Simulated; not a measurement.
# KZn3: a trial structure relaxed, part 3 of 3

Aim: relax KZn3 from this start, ReO3 type (Pm-3m, No. 221), and see where it ends.

DFT PBE, scalar-relativistic, plane waves, PAW. Earlier steps stand in the parts before.

### 4 The relaxation

Input file input.yaml:

```yaml
crystal:
  lattice:
    - [7.0242310559, 0.0, 0.0]
    - [0.0, 7.0242310559, 0.0]
    - [0.0, 0.0, 7.0242310559]
  atoms:
    - { symbol: K, position: [0.0, 0.0, 0.0] }
    - { symbol: Zn, position: [0.5, 0.0, 0.0] }
    - { symbol: Zn, position: [0.0, 0.5, 0.0] }
    - { symbol: Zn, position: [0.0, 0.0, 0.5] }
basis:
  ecutwfc: 420
kpoints:
  mp_grid: { grid: [8, 8, 8] }
hamiltonian:
  xc: pbe
scf:
  occupations: { method: gaussian, width: 0.1 }
output:
  forces: true
  stress: true
  eigenvalues: true
relax:
  adjacent_minimum: "off"
  f_tol: 0.01
  max_steps: 80
  cell: { stress_tol: 0.05 }
```

Started as:

```
> dft run input.yaml --threads 1 --pin off --max-ram 2560MiB --backend cpu --events-out ev --progress --plain --runs-dir out
```

What it wrote, shortened:

```text
Warning: RAYON_NUM_THREADS=1 ignored (pool sized by the plan → 1); use --threads N
[...]
Pseudopotentials: kind: paw
Pseudopotential: K, paw, valence charge 9, recommended cutoff 420 eV (normal), K.paw
Pseudopotential: Zn, paw, valence charge 12, recommended cutoff 420 eV (normal), Zn.paw
Functional definition: PBE
[...]
Crystal: 4 atoms, lattice volume = 346.574 Å³
[...]
  cell:  # Å, volume = 368.6728 Å³
    - [7.170460261149572, -1.0272361492532352e-33, -1.5407439555097887e-33]
    - [-3.081561423266287e-33, 7.170460261149572, 0.0]
    - [0.0, 0.0, 7.170460261149572]
  atoms:
    - { symbol: K, position: [5.712161283475301e-36, -1.9992564386032252e-36, 9.996282189691213e-37] }
    - { symbol: Zn, position: [0.5, 6.283377385117111e-36, 9.996282213630537e-37] }
    - { symbol: Zn, position: [-9.139458005575331e-36, 0.5, 1.570844347210254e-36] }
    - { symbol: Zn, position: [-1.1424322309469148e-36, 1.1424322524923671e-36, 0.5] }
```

It took 45 s on 1 thread of Intel Xeon 6975P-C (Granite Rapids), shared host; peak memory 0.7 GiB.

The steps of the relaxation:

```csv
step,energy from step 1 (eV/cell),largest force component (eV/Å),pressure (GPa),volume (Å³)
1,0.0000,0.0000,0.10,346.57
2,-0.0009,0.0000,0.09,348.25
3,-0.0061,0.0000,0.01,368.67
4,-0.0072,0.0000,0.01,368.67
```

Step 1 is the start. Step 4 repeats the geometry before it on a plane-wave basis chosen anew for that cell, so its energy need not be comparable with the rows above.

|  | before | after | change |
| --- | --- | --- | --- |
| a (Å) | 7.024 | 7.170 | +2.1 % |
| b (Å) | 7.024 | 7.170 | +2.1 % |
| c (Å) | 7.024 | 7.170 | +2.1 % |
| volume (Å³/atom) | 86.64 | 92.17 | +6.4 % |
| shortest distance (Å) | 3.512 | 3.585 | +2.1 % |
| space group (0.01 Å) | Pm-3m | Pm-3m | same |

The run keeps the 48 symmetry operations of the start, so it could not have lowered the symmetry.

### 5 Relaxation repeated from the new cell

Changes to input.yaml since step 4:

```diff
@@ -2,5 +2,5 @@
   lattice:
-    - [7.0242310559, 0.0, 0.0]
-    - [0.0, 7.0242310559, 0.0]
-    - [0.0, 0.0, 7.0242310559]
+    - [7.1704602611, 0.0, 0.0]
+    - [0.0, 7.1704602611, 0.0]
+    - [0.0, 0.0, 7.1704602611]
   atoms:
```

Started as:

```
> dft run input.yaml --threads 1 --pin off --max-ram 2560MiB --backend cpu --events-out ev --progress --plain --runs-dir out
```

What it wrote, shortened:

```text
Warning: RAYON_NUM_THREADS=1 ignored (pool sized by the plan → 1); use --threads N
[...]
[... 4 set-up lines as earlier in the session ...]
[...]
Crystal: 4 atoms, lattice volume = 368.673 Å³
[...]
--- Relaxed structure (1 steps of the walk, 1 accepted, 1 SCFs on fresh bases) ---
  F+E_penalty+E_count = -11491.75146752 eV   max|allowed force component| = 1.782e-29 eV/Å   (the final SCF, on the basis selected at the relaxed cell)
  cell:  # Å, volume = 368.6728 Å³
    - [7.1704602611, 0.0, 0.0]
    - [0.0, 7.1704602611, 0.0]
    - [0.0, 0.0, 7.1704602611]
  atoms:
    - { symbol: K, position: [0.0, 0.0, 0.0] }
    - { symbol: Zn, position: [0.5, 0.0, 0.0] }
    - { symbol: Zn, position: [0.0, 0.5, 0.0] }
    - { symbol: Zn, position: [0.0, 0.0, 0.5] }
```

Run time: 20 s. Hardware: 1 thread of Intel Xeon 6975P-C (Granite Rapids), shared host; peak memory 0.7 GiB.

Step by step:

```csv
step,energy from step 1 (eV/cell),largest force component (eV/Å),pressure (GPa),volume (Å³)
1,0.0000,0.0000,0.01,368.67
2,0.0000,0.0000,0.01,368.67
```

Step 1 is the start. Step 2 repeats the geometry before it on a plane-wave basis chosen anew for that cell, so its energy need not be comparable with the rows above.

|  | before | after | change |
| --- | --- | --- | --- |
| a (Å) | 7.170 | 7.170 | 0.0 % |
| b (Å) | 7.170 | 7.170 | 0.0 % |
| c (Å) | 7.170 | 7.170 | 0.0 % |
| volume (Å³/atom) | 92.17 | 92.17 | 0.0 % |
| shortest distance (Å) | 3.585 | 3.585 | 0.0 % |
| space group (0.01 Å) | Pm-3m | Pm-3m | same |

The run keeps the 48 symmetry operations of the start, so it could not have lowered the symmetry.

### 6 The same system, input altered

Changes to input.yaml since step 5:

```diff
@@ -13,3 +13,3 @@
 kpoints:
-  mp_grid: { grid: [8, 8, 8] }
+  mp_grid: { grid: [8, 7, 9] }
 hamiltonian:
@@ -18,10 +18,6 @@
   occupations: { method: gaussian, width: 0.1 }
+  max_iter: 80
 output:
   forces: true
+  eigenvalues: true
   stress: true
-  eigenvalues: true
-relax:
-  adjacent_minimum: "off"
-  f_tol: 0.01
-  max_steps: 80
-  cell: { stress_tol: 0.05 }
```

Started as:

```
> dft run input.yaml --threads 1 --pin off --max-ram 2560MiB --backend cpu --events-out ev --progress --plain --runs-dir out
```

What it wrote, shortened:

```text
Warning: crystal.symmetry: narrowed to the stabiliser of the k-point mesh — unitary ops 48 → 8; excluded 40 operations that carry a point of the 8×7×9 mesh (shift [0, 0, 0]) off the mesh (the run samples exactly the mesh kpoints.mp_grid names, as under crystal.symmetry.detect: false, and [...]
Warning: RAYON_NUM_THREADS=1 ignored (pool sized by the plan → 1); use --threads N
[...]
[... 3 set-up lines as earlier in the session ...]
[...]
E sigma→0 (E₀):  -11491.743858 eV
Entropy (-TS):   -0.015469 eV (-3.867 meV/atom)
Fermi energy:    0.145181 eV
[...]
--- Forces (eV/Å), atoms counted from 1 ---
  atom   1  K      0.00000000     0.00000000     0.00000000
  atom   2  Zn     0.00000000     0.00000000     0.00000000
  atom   3  Zn    -0.00000000     0.00000000     0.00000000
  atom   4  Zn    -0.00000000     0.00000000     0.00000000
[...]
--- Stress (GPa, compression-positive) ---
        0.005934       0.000000       0.000000
        0.000000       0.006218       0.000000
        0.000000       0.000000       0.005468
  P = ⅓ Tr σ = 0.0059 GPa (0.059 kbar)
--- Band table (eV; the first three rows and the last of 100) ---
[... band rows left out ...]
[...]
```

Run time: 26 s. Hardware: 1 thread of Intel Xeon 6975P-C (Granite Rapids), shared host; peak memory 0.98 GiB.

### 7 Can this result be trusted?

The run converged and reported no error, with warnings (symmetry narrowed by mesh). Its log warns: «crystal.symmetry: narrowed to the stabiliser of the k-point mesh — unitary ops 48 → 8; excluded 40 operations that carry a point of the 8×7×9 mesh (shift [0, 0 ...»

The suspect setting: kpoints.mp_grid.grid is [8, 7, 9]. The risk: uneven k-mesh. Here it did no harm, as the sound run's energy shows (within 1 meV an atom).

The way back: set kpoints.mp_grid.grid to [8, 8, 8].

| run | ending | energy change | pressure (GPa) | gap (eV) | force (eV/Å) | cycles | time |
| --- | --- | --- | --- | --- | --- | --- | --- |
| step 5 | converged | 0 | 0.0 | 0.00 | 0.00 | - | 20 s |
| altered | converged | 0.0 meV/atom | 0.0 | 0.00 | 0.00 | 7 | 26 s |

Changing the k-point mesh leaves the energy as it was (0.0 meV/atom).

### 8 Results

The summary covers parts 1 to 3. Changes of volume or cell count from the first structure of part 1.

Formation energies count from the elements, computed with the same settings in runs not shown here.

```
                          quantity                                                                      value
                              cell  a = 7.170 Å, b = 7.170 Å, c = 7.170 Å, α = 90.00°, β = 90.00°, γ = 90.00°
                       space group                                                            Pm-3m (No. 221)
                            volume                                                              92.17 Å³/atom
                   gap on the mesh                                                               none (metal)
formation energy from the elements                                                             +0.783 eV/atom
```

The space group stayed Pm-3m, and from the first guess the volume went from 24.91 to 92.17 Å³/atom. The formation energy of +0.78 eV/atom is positive, so the elements lie lower than this structure; another structure of the compound can lie lower.
